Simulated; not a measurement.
**ErGa: one candidate of a structure search**

Where does this trial cell of ErGa go when cell and atoms are let free?

Computed with an electronic-structure code (DFT PBE, scalar-relativistic, plane waves, PAW; 4f electrons in the core of a trivalent norm-conserving potential, unless a step's input says otherwise).

## 1. The starting structure

It takes space group F-43m (No. 216, cubic). Conventional cell: a = 5.407 Å, b = 5.407 Å, c = 5.407 Å, α = 90.00°, β = 90.00°, γ = 90.00°. Er (site symmetry -43m) has 4 Ga at 2.34 Å in its first shell of neighbours. Around Ga (site symmetry -43m) lie 4 Er at 2.34 Å.

Coordinates:

```
Er Ga
1.0
     0.00000    2.70329    2.70329
     2.70329    0.00000    2.70329
     2.70329    2.70329    0.00000
Er Ga
1 1
Direct
  0.25000 0.25000 0.25000
  0.00000 0.00000 0.00000
```

A structure generator made this guess: species swapped into a database cell of BeSe (F-43m, No. 216), with Ga on the Be sites and Er on the Se sites. Lengths come from tabulated atomic sizes and are only a guess.

## 2. Probe: one point on a coarse mesh

File input.yaml:

```yaml
crystal:
  lattice:
    - [0.0, 2.70329101, 2.70329101]
    - [2.70329101, 0.0, 2.70329101]
    - [2.70329101, 2.70329101, 0.0]
  atoms:
    - { symbol: Er, position: [0.25, 0.25, 0.25] }
    - { symbol: Ga, position: [0.0, 0.0, 0.0] }
basis:
  ecutwfc: 770
kpoints:
  mp_grid: { grid: [6, 6, 6] }
hamiltonian:
  xc: pbe
  pseudopotentials:
    kind: paw
    paw: { Er: "pseudopotentials/pbe/nc/lanthanide_3plus/Er.nc.paw" }
scf:
  occupations: { method: gaussian, width: 0.1 }
  lower_state_search: "off"
output:
  forces: true
  stress: true
  eigenvalues: true
```

Started as:

```
> dft run input.yaml --threads 1 --pin off --max-ram 2560MiB --backend cpu --events-out ev --progress --plain --runs-dir out
```

The log of the run (excerpt; [...] marks lines left out):

```text
Warning: RAYON_NUM_THREADS=1 ignored (pool sized by the plan → 1); use --threads N
Er: read from a norm-conserving record beside PAW files; such a site has no one-centre terms, and under a hybrid no exact exchange with its core (scaled_semilocal), whatever hamiltonian.pseudopotentials.frozen_core_exchange says
[...]
Pseudopotentials: kind: paw
Pseudopotential: Er, nc, valence charge 11, recommended cutoff 761.918815 eV (normal), <dir>
Pseudopotential: Ga, paw, valence charge 13, recommended cutoff 420 eV (normal), Ga.paw
Functional definition: PBE
[...]
Crystal: 2 atoms, lattice volume = 39.510 Å³
Basis set: ecut = 770 eV, 1917 PW (Γ), exchange–correlation on 72×72×72 points (8 copies of the dense FFT grid, shifted against one another)
Bands: 16, of which v1, the nominal top of the filled ones, is band 12 counted from 1 (11 counted from 0)
Symmetry: 24 space group operations
Space group: F-43m (ITA 216), of the structure as read, at distance tolerance 3.4e-5 Å
k-points: 16 of 216 (time reversal used)
[...]
SCF iter   1: F=—  HF=-5007.739742 eV  |F-HF|=—  |Δ(HF+E_count)|=         —  Δρ=6.31e-2  dr2=1.01e0  ethr=3.10e-3  ⟨swp⟩=6.1  Hψ=1716  notcnv=0
[...]
SCF iter   8: F=-5007.354033 eV  HF=-5007.354033 eV  |F-HF|=5.88e-10  |Δ(HF+E_count)|=   1.99e-8  Δρ=1.74e-6  dr2=6.79e-10  ethr=4.17e-10  ⟨swp⟩=8.4  Hψ=1653  notcnv=0
[...]
SCF converged after 8 iterations
Free energy (F): -5007.354033 eV
[...]
E sigma→0 (E₀):  -5007.350367 eV
Entropy (-TS):   -0.007332 eV (-3.666 meV/atom)
Fermi energy:    12.288235 eV
[...]
--- Forces (eV/Å), atoms counted from 1 ---
  atom   1  Er    -0.00000000     0.00000000    -0.00000000
  atom   2  Ga    -0.00000000     0.00000000     0.00000000
[...]
--- Stress (GPa, compression-positive) ---
       50.483983      -0.000000      -0.000000
       -0.000000      50.483983      -0.000000
       -0.000000      -0.000000      50.483983
  P = ⅓ Tr σ = 50.4840 GPa (504.840 kbar)
--- Band table (eV; the first three rows and the last of 16) ---
  k-point 0: bands = ["-37.5871", "-11.7333", "-11.7333", "-11.7333", "-2.9571", "-2.9571", "-2.7913", "-2.7913", "-2.7913", "3.7022", "11.5552", "11.5552", "11.5552", "15.7913", "15.7913", "18.5642"]
[...]
```

Run time: 3.2 s. Hardware: 1 thread of Arm Neoverse V1, shared host; peak memory 0.3 GiB.

From the probe: pressure 50.5 GPa, largest force 0.00 eV/Å, gap on this mesh none (metal). A cheap, loose relaxation comes first.

## 3. Coarse relaxation

Changes to input.yaml since step 2:

```diff
@@ -24 +24,6 @@
   eigenvalues: true
+relax:
+  adjacent_minimum: "off"
+  f_tol: 0.04
+  max_steps: 70
+  cell: { stress_tol: 0.4 }
```

Started as:

```
> dft run input.yaml --threads 1 --pin off --max-ram 2560MiB --backend cpu --events-out ev --progress --plain --runs-dir out
```

The log of the run:

```text
Warning: RAYON_NUM_THREADS=1 ignored (pool sized by the plan → 1); use --threads N
Er: read from a norm-conserving record beside PAW files; such a site has no one-centre terms, and under a hybrid no exact exchange with its core (scaled_semilocal), whatever hamiltonian.pseudopotentials.frozen_core_exchange says
Engine: dft, aarch64-unknown-linux-gnu
Pseudopotentials: kind: paw
Pseudopotential: Er, nc, valence charge 11, recommended cutoff 761.918815 eV (normal), <dir>
Pseudopotential: Ga, paw, valence charge 13, recommended cutoff 420 eV (normal), Ga.paw
Functional definition: PBE
  parameter kappa = 0.804
  parameter beta = 0.06672455060314922
  exchange = pbe_x(kappa = kappa, mu = beta*pi^2/3)
  correlation = pbe_c(beta = beta)
Crystal: 2 atoms, lattice volume = 39.510 Å³
Basis set: ecut = 770 eV, 1917 PW (Γ), exchange–correlation on 72×72×72 points (8 copies of the dense FFT grid, shifted against one another)
Bands: 16, of which v1, the nominal top of the filled ones, is band 12 counted from 1 (11 counted from 0)
Symmetry: 24 space group operations
Space group: F-43m (ITA 216), of the structure as read, at distance tolerance 3.4e-5 Å
k-points: 16 of 216 (time reversal used)
Non-local potential: Er, projectors of the file, l = 0: 2, l = 1: 2, l = 2: 2, l = 3: 1
Non-local potential: Ga, projectors of the file, l = 0: 2, l = 1: 2, l = 2: 3, l = 3: 1
PAW form: soft (Blöchl's): semilocal exchange-correlation on the pseudo side does not see the compensation charge
PAW one-centre angular grid: Ga, 590 points (default); XC on 64 Gauss nodes
Initial density: superposition of atomic densities (chi_scale 0.1, normalization cell, long waves kept (reshape's long-wave potential 0.00 eV rms))
Initial wavefunctions: pseudopotential atomic-orbital guess
Functional: x = pbe(κ = 0.804, μ = 0.2195149727645171), c = pbe(β = 0.06672455060314922)
SCF iter   1: F=—  HF=-5007.739742 eV  |F-HF|=—  |Δ(HF+E_count)|=         —  Δρ=6.31e-2  dr2=1.01e0  ethr=3.10e-3  ⟨swp⟩=6.1  Hψ=1716  notcnv=0
preconditioner: auto → none  [insulator: Δε(μ)=0.263 eV  Ē_g=16.617 eV  σ=0.100 eV  W_gap=0.89  n_scr=14 (ndim 8)  ℏωp=27.7 eV  f_vac=0.000  D(μ)=1.55/eV (n_scr^D=14)  ε∞_Penn≈3.8]
SCF iter   2: F=—  HF=-5007.412160 eV  |F-HF|=—  |Δ(HF+E_count)|=   3.28e-1  Δρ=1.21e-2  dr2=5.35e-2  ethr=3.10e-3  ⟨swp⟩=3.0  Hψ=626  notcnv=0  defer=2
SCF iter   3: F=—  HF=-5007.357257 eV  |F-HF|=—  |Δ(HF+E_count)|=   5.49e-2  Δρ=9.42e-3  dr2=2.00e-2  ethr=2.23e-4  ⟨swp⟩=3.3  Hψ=515  notcnv=0  defer=2
SCF iter   4: F=—  HF=-5007.354130 eV  |F-HF|=—  |Δ(HF+E_count)|=   3.13e-3  Δρ=3.86e-3  dr2=3.75e-3  ethr=8.34e-5  ⟨swp⟩=2.6  Hψ=403  notcnv=0  defer=2
SCF iter   5: F=—  HF=-5007.353938 eV  |F-HF|=—  |Δ(HF+E_count)|=   1.92e-4  Δρ=7.66e-4  dr2=1.17e-4  ethr=1.56e-5  ⟨swp⟩=2.0  Hψ=428  notcnv=0  defer=2
SCF iter   6: F=—  HF=-5007.354036 eV  |F-HF|=—  |Δ(HF+E_count)|=   9.77e-5  Δρ=1.12e-4  dr2=3.11e-6  ethr=4.88e-7  ⟨swp⟩=2.4  Hψ=464  notcnv=0  defer=2
SCF iter   7: F=—  HF=-5007.354033 eV  |F-HF|=—  |Δ(HF+E_count)|=   3.04e-6  Δρ=1.83e-5  dr2=1.24e-7  ethr=1.30e-8  ⟨swp⟩=2.0  Hψ=446  notcnv=0  defer=2
SCF iter   8: F=-5007.354033 eV  HF=-5007.354033 eV  |F-HF|=5.88e-10  |Δ(HF+E_count)|=   1.99e-8  Δρ=1.74e-6  dr2=6.79e-10  ethr=4.17e-10  ⟨swp⟩=8.4  Hψ=1653  notcnv=0
SCF 1 converged in 8 iterations: F = -5007.354033 eV  dr2 = 6.79e-10
relax step   1: F+E_penalty+E_count = -5007.35403286 eV  Δ(F+E_penalty+E_count) = +0.000e0 eV  max|allowed force component| = 1.087e-16 eV/Å  Δτ_max = 0.0000 Å  P = +50.484 GPa  Ω = 39.510 Å³  (8 SCF iters, dr2 threshold 1.00e-7 eV, accepted)
Crystal: 2 atoms, lattice volume = 45.575 Å³
Basis set: ecut = 770 eV, 2229 PW (Γ), exchange–correlation on 72×72×72 points (8 copies of the dense FFT grid, shifted against one another)
Initial density: handed on by an earlier stage of this run
Initial wavefunctions: those handed on with the density
iter 1 solved again at ethr=2.25e-4 eV; its pass at ethr=3.10e-3 eV (dr2=5.41e-2 eV) is discarded
SCF iter   1: F=—  HF=-5008.840793 eV  |F-HF|=—  |Δ(HF+E_count)|=         —  Δρ=1.11e-2  dr2=5.34e-2  ethr=2.25e-4  ⟨swp⟩=1.6  Hψ=2184  notcnv=0
preconditioner: auto → none  [insulator: Δε(μ)=0.137 eV  Ē_g=17.262 eV  σ=0.100 eV  W_gap=0.64  n_scr=14 (ndim 8)  ℏωp=25.8 eV  f_vac=0.000  D(μ)=2.40/eV (n_scr^D=14)  ε∞_Penn≈3.2]
SCF iter   2: F=—  HF=-5008.821225 eV  |F-HF|=—  |Δ(HF+E_count)|=   1.96e-2  Δρ=2.49e-3  dr2=2.20e-3  ethr=2.22e-4  ⟨swp⟩=3.9  Hψ=617  notcnv=0
SCF iter   3: F=—  HF=-5008.819267 eV  |F-HF|=—  |Δ(HF+E_count)|=   1.96e-3  Δρ=1.89e-3  dr2=1.02e-3  ethr=9.17e-6  ⟨swp⟩=3.0  Hψ=487  notcnv=0
SCF iter   4: F=—  HF=-5008.818996 eV  |F-HF|=—  |Δ(HF+E_count)|=   2.71e-4  Δρ=4.12e-4  dr2=4.42e-5  ethr=4.27e-6  ⟨swp⟩=2.4  Hψ=517  notcnv=0
SCF iter   5: F=—  HF=-5008.819036 eV  |F-HF|=—  |Δ(HF+E_count)|=   4.03e-5  Δρ=1.15e-4  dr2=2.13e-6  ethr=1.84e-7  ⟨swp⟩=2.4  Hψ=457  notcnv=0
SCF iter   6: F=—  HF=-5008.819041 eV  |F-HF|=—  |Δ(HF+E_count)|=   4.71e-6  Δρ=2.26e-5  dr2=8.97e-8  ethr=8.33e-10  ⟨swp⟩=10.2  Hψ=1773  notcnv=0
SCF iter   7: F=-5008.819041 eV  HF=-5008.819041 eV  |F-HF|=1.78e-9  |Δ(HF+E_count)|=   8.74e-8  Δρ=3.23e-6  dr2=3.05e-9  ethr=3.74e-10  ⟨swp⟩=6.6  Hψ=1259  notcnv=0
SCF 2 converged in 7 iterations: F = -5008.819041 eV  dr2 = 3.05e-9
relax step   2: F+E_penalty+E_count = -5008.81904076 eV  Δ(F+E_penalty+E_count) = -1.465e0 eV  max|allowed force component| = 1.430e-16 eV/Å  Δτ_max = 0.0000 Å  P = +28.996 GPa  Ω = 45.575 Å³  energy of the carried Pulay correction = -2.898e-4 eV  (7 SCF iters, dr2 threshold 2.00e-7 eV, accepted)
Crystal: 2 atoms, lattice volume = 52.132 Å³
Basis set: ecut = 770 eV, 2637 PW (Γ), exchange–correlation on 72×72×72 points (8 copies of the dense FFT grid, shifted against one another)
iter 1 solved again at ethr=1.84e-4 eV; its pass at ethr=3.10e-3 eV (dr2=4.40e-2 eV) is discarded
SCF iter   1: F=—  HF=-5009.717828 eV  |F-HF|=—  |Δ(HF+E_count)|=         —  Δρ=9.18e-3  dr2=4.27e-2  ethr=1.84e-4  ⟨swp⟩=2.1  Hψ=2434  notcnv=0
preconditioner: auto → Kerker (q_TF=auto, 2.397 Å⁻¹)  [metal: Δε(μ)=0.060 eV  Ē_g=13.057 eV  σ=0.100 eV  W_gap=0.32  n_scr=14 (ndim 8)  ℏωp=20.6 eV  f_vac=0.000  D(μ)=3.40/eV (n_scr^D=26)]
SCF iter   2: F=—  HF=-5009.706115 eV  |F-HF|=—  |Δ(HF+E_count)|=   1.17e-2  Δρ=4.23e-3  dr2=1.21e-2  ethr=1.78e-4  ⟨swp⟩=3.0  Hψ=501  notcnv=0
SCF iter   3: F=—  HF=-5009.701894 eV  |F-HF|=—  |Δ(HF+E_count)|=   4.22e-3  Δρ=1.88e-3  dr2=2.39e-3  ethr=5.04e-5  ⟨swp⟩=2.0  Hψ=394  notcnv=0
SCF iter   4: F=—  HF=-5009.700890 eV  |F-HF|=—  |Δ(HF+E_count)|=   1.00e-3  Δρ=9.41e-4  dr2=4.27e-4  ethr=9.95e-6  ⟨swp⟩=3.0  Hψ=571  notcnv=0
SCF iter   5: F=—  HF=-5009.700968 eV  |F-HF|=—  |Δ(HF+E_count)|=   7.82e-5  Δρ=4.63e-4  dr2=8.53e-5  ethr=1.78e-6  ⟨swp⟩=2.3  Hψ=453  notcnv=0
SCF iter   6: F=—  HF=-5009.700977 eV  |F-HF|=—  |Δ(HF+E_count)|=   8.76e-6  Δρ=7.48e-5  dr2=4.62e-6  ethr=3.55e-7  ⟨swp⟩=2.1  Hψ=441  notcnv=0
SCF iter   7: F=—  HF=-5009.700978 eV  |F-HF|=—  |Δ(HF+E_count)|=   1.22e-6  Δρ=5.31e-5  dr2=1.16e-6  ethr=1.93e-8  ⟨swp⟩=2.2  Hψ=468  notcnv=0
SCF iter   8: F=-5009.700978 eV  HF=-5009.700978 eV  |F-HF|=6.21e-10  |Δ(HF+E_count)|=   1.50e-7  Δρ=5.12e-6  dr2=1.31e-8  ethr=8.33e-10  ⟨swp⟩=7.4  Hψ=1865  notcnv=0
SCF 3 converged in 8 iterations: F = -5009.700978 eV  dr2 = 1.31e-8
relax step   3: F+E_penalty+E_count = -5009.70097761 eV  Δ(F+E_penalty+E_count) = -8.819e-1 eV  max|allowed force component| = 1.535e-16 eV/Å  Δτ_max = 0.0000 Å  P = +15.222 GPa  Ω = 52.132 Å³  energy of the carried Pulay correction = -5.604e-4 eV  (8 SCF iters, dr2 threshold 2.00e-7 eV, accepted)
[... 13 lines left out ...]
relax step   4: F+E_penalty+E_count = -5010.17012256 eV  Δ(F+E_penalty+E_count) = -4.691e-1 eV  max|allowed force component| = 1.278e-16 eV/Å  Δτ_max = 0.0000 Å  P = +5.749 GPa  Ω = 59.591 Å³  energy of the carried Pulay correction = -8.256e-4 eV  (8 SCF iters, dr2 threshold 2.00e-7 eV, accepted)
[... 14 lines left out ...]
relax step   5: F+E_penalty+E_count = -5010.29064792 eV  Δ(F+E_penalty+E_count) = -1.205e-1 eV  max|allowed force component| = 1.052e-16 eV/Å  Δτ_max = 0.0000 Å  P = -0.317 GPa  Ω = 67.390 Å³  energy of the carried Pulay correction = -1.065e-3 eV  (9 SCF iters, dr2 threshold 2.00e-7 eV, accepted)
[... 12 lines left out ...]
relax step   6: F+E_penalty+E_count = -5010.37282610 eV  Δ(F+E_penalty+E_count) = -8.218e-2 eV  max|allowed force component| = 1.052e-16 eV/Å  Δτ_max = 0.0000 Å  P = +1.059 GPa  Ω = 67.390 Å³  stress off target by 1.06e0 GPa  SCF on the basis re-selected at this cell (its energy is not comparable with the rows above)  (7 SCF iters)
[... 12 lines left out ...]
relax step   7: F+E_penalty+E_count = -5010.37947709 eV  Δ(F+E_penalty+E_count) = -6.651e-3 eV  max|allowed force component| = 1.434e-16 eV/Å  Δτ_max = 0.0000 Å  P = +0.215 GPa  Ω = 69.096 Å³  energy of the carried Pulay correction = -4.764e-5 eV  (6 SCF iters, dr2 threshold 2.00e-7 eV, accepted)
iter 1 solved again at ethr=2.34e-8 eV; its pass at ethr=3.10e-3 eV (dr2=5.62e-6 eV) is discarded
SCF iter   1: F=—  HF=-5010.379498 eV  |F-HF|=—  |Δ(HF+E_count)|=         —  Δρ=1.96e-5  dr2=1.43e-7  ethr=2.34e-8  ⟨swp⟩=4.0  Hψ=2439  notcnv=0
preconditioner: auto → Kerker (q_TF=auto, 2.287 Å⁻¹)  [metal: Δε(μ)=0.025 eV  Ē_g=11.894 eV  σ=0.100 eV  W_gap=0.14  n_scr=14 (ndim 8)  ℏωp=17.9 eV  f_vac=0.000  D(μ)=4.68/eV (n_scr^D=58)]
SCF iter   2: F=—  HF=-5010.379531 eV  |F-HF|=—  |Δ(HF+E_count)|=   3.30e-5  Δρ=1.26e-5  dr2=7.16e-8  ethr=5.94e-10  ⟨swp⟩=2.1  Hψ=404  notcnv=0
SCF iter   3: F=—  HF=-5010.379532 eV  |F-HF|=—  |Δ(HF+E_count)|=   1.56e-7  Δρ=3.53e-6  dr2=1.64e-8  ethr=2.98e-10  ⟨swp⟩=2.0  Hψ=388  notcnv=0
SCF iter   4: F=—  HF=-5010.379532 eV  |F-HF|=—  |Δ(HF+E_count)|=   7.01e-9  Δρ=2.20e-6  dr2=3.11e-9  ethr=6.84e-11  ⟨swp⟩=3.0  Hψ=533  notcnv=0
SCF iter   5: F=-5010.379532 eV  HF=-5010.379532 eV  |F-HF|=3.91e-11  |Δ(HF+E_count)|=   5.56e-9  Δρ=7.16e-7  dr2=5.68e-10  ethr=5.33e-12  ⟨swp⟩=5.2  Hψ=1080  notcnv=0
SCF 8 converged in 5 iterations: F = -5010.379532 eV  dr2 = 5.68e-10
relax step   8: F+E_penalty+E_count = -5010.37953153 eV  Δ(F+E_penalty+E_count) = -5.444e-5 eV  max|allowed force component| = 1.469e-16 eV/Å  Δτ_max = 0.0000 Å  P = +0.216 GPa  Ω = 69.096 Å³  stress off target by 2.16e-1 GPa  SCF on the basis re-selected at this cell (its energy is not comparable with the rows above)  (5 SCF iters)
basis re-selected at this cell: Δ(F+E_penalty+E_count) = -5.444e-5 eV, ΔP = +0.001 GPa vs the last step (what re-selecting the basis moved, of the pressure what is left beyond the Pulay correction that the steps carried, after the strain that the cell walked since its last selection, with what the two solves' SCF thresholds leave and, on support functions, any second-order correction that the steps lacked; it is no measure of the basis error at this ecutwfc). This SCF's stress stands 2.16e-1 GPa from its target on what of the cell is left free (relax.cell.stress_tol is 4.00e-1 GPa) and its largest allowed force component is 1.47e-16 eV/Å (relax.f_tol is 4.00e-2 eV/Å): within both
SCF converged after 5 iterations
Free energy (F): -5010.379532 eV
Harris-Foulkes:  -5010.379532 eV  (|F-HF|=3.91e-11)
Internal energy: -5010.356149 eV  (E = F + TS)
E sigma→0 (E₀):  -5010.367840 eV
Entropy (-TS):   -0.023383 eV (-11.691 meV/atom)
Fermi energy:    5.920683 eV
--- Per-component energies (eV) ---
  E_band       = -270.890609
  E_kinetic    = 416.267411
  E_local      = -3069.742075  (includes V_loc(G=0)·N_el)
  E_nonlocal   = 413.952791
  E_hartree    = 1316.593047
  E_xc         = -381.689200
  E_vxc        = -263.954038  (∫ρ·V_xc dr)
  E_paw        = -1982.601155  (= ΣΔE_a)
  E_vpaw       = -400.602021  (= ΣTr[D̂ρ^β])
  E_aug_tail   = -0.000002  (compensation charges beyond the density's cutoff)
  E_ewald      = -1723.136966
  E_smearing   = -0.023383  (= −TS)
  E_closure    = -0.000000  (closes the sum)
  Σ components = -5010.379532   (vs F -5010.379532, Δ=0.00e0)
--- Forces (eV/Å), atoms counted from 1 ---
  atom   1  Er     0.00000000     0.00000000     0.00000000
  atom   2  Ga    -0.00000000    -0.00000000    -0.00000000
  max |Σ_I F_I| component: 1.87e-16 eV/Å
--- Stress (GPa, compression-positive) ---
        0.216105      -0.000000      -0.000000
        0.000000       0.216105      -0.000000
       -0.000000       0.000000       0.216105
  P = ⅓ Tr σ = 0.2161 GPa (2.161 kbar)
--- Band table (eV; the first three rows and the last of 16) ---
  k-point 0: bands = ["-45.4425", "-19.2352", "-19.2352", "-19.2352", "-8.4705", "-8.4705", "-8.4705", "-8.4632", "-8.4632", "-1.0402", "5.6444", "5.6444", "5.6444", "8.3856", "8.3856", "9.3358"]
  k-point 1: bands = ["-45.4423", "-19.2439", "-19.2364", "-19.2364", "-8.4746", "-8.4725", "-8.4725", "-8.4615", "-8.4615", "-0.7881", "5.1011", "5.7589", "5.7589", "8.2668", "8.2668", "10.2151"]
  k-point 2: bands = ["-45.4419", "-19.2612", "-19.2388", "-19.2388", "-8.4829", "-8.4743", "-8.4743", "-8.4603", "-8.4603", "-0.1981", "4.3430", "5.9161", "5.9161", "8.3998", "8.3998", "9.3686"]
  k-point 15: bands = ["-45.4415", "-19.2648", "-19.2523", "-19.2473", "-8.4872", "-8.4802", "-8.4789", "-8.4597", "-8.4574", "0.6245", "4.2291", "5.5204", "6.3059", "7.0282", "8.5575", "8.9268"]
--- Relaxed structure (6 steps of the walk, 6 accepted, 2 SCFs on fresh bases) ---
  F+E_penalty+E_count = -5010.37953153 eV   max|allowed force component| = 1.469e-16 eV/Å   (the final SCF, on the basis selected at the relaxed cell)
  cell:  # Å, volume = 69.0962 Å³
    - [2.008979801992357e-33, 3.256926883774383, 3.256926883774383]
    - [3.256926883774383, 6.582407606849348e-35, 3.256926883774383]
    - [3.256926883774383, 3.256926883774383, 2.998947309856878e-34]
  atoms:
    - { symbol: Er, position: [0.24999999999999997, 0.24999999999999997, 0.24999999999999997] }
    - { symbol: Ga, position: [-1.1131859377970028e-35, 1.5658815525011168e-34, 1.3432443649417165e-34] }
```

Run time: 34 s. Hardware: 1 thread of Arm Neoverse V1, shared host; peak memory 0.35 GiB.

Step by step:

```csv
step,E - E(step 1) (eV/cell),largest force component (eV/Å),pressure (GPa),volume (Å³)
1,0.0000,0.0000,50.48,39.51
2,-1.4650,0.0000,29.00,45.57
3,-2.3469,0.0000,15.22,52.13
4,-2.8161,0.0000,5.75,59.59
5,-2.9366,0.0000,-0.32,67.39
6,-3.0188,0.0000,1.06,67.39
7,-3.0254,0.0000,0.22,69.10
8,-3.0255,0.0000,0.22,69.10
```

Step 1 is the start. Steps 6, 8 each repeat the geometry before them on a plane-wave basis chosen anew, so the energy can jump there without any move.

Lengths and angles in the start's conventional setting:

|  | before | after | change |
| --- | --- | --- | --- |
| a (Å) | 5.407 | 6.514 | +20.5 % |
| b (Å) | 5.407 | 6.514 | +20.5 % |
| c (Å) | 5.407 | 6.514 | +20.5 % |
| volume (Å³/atom) | 19.76 | 34.55 | +74.9 % |
| shortest distance (Å) | 2.341 | 2.821 | +20.5 % |
| space group (0.01 Å) | F-43m | F-43m | same |

Forces and stress were held to the start's 24 operations: a distortion of lower symmetry was not tested.

(Part 1 of 2 ends here.)
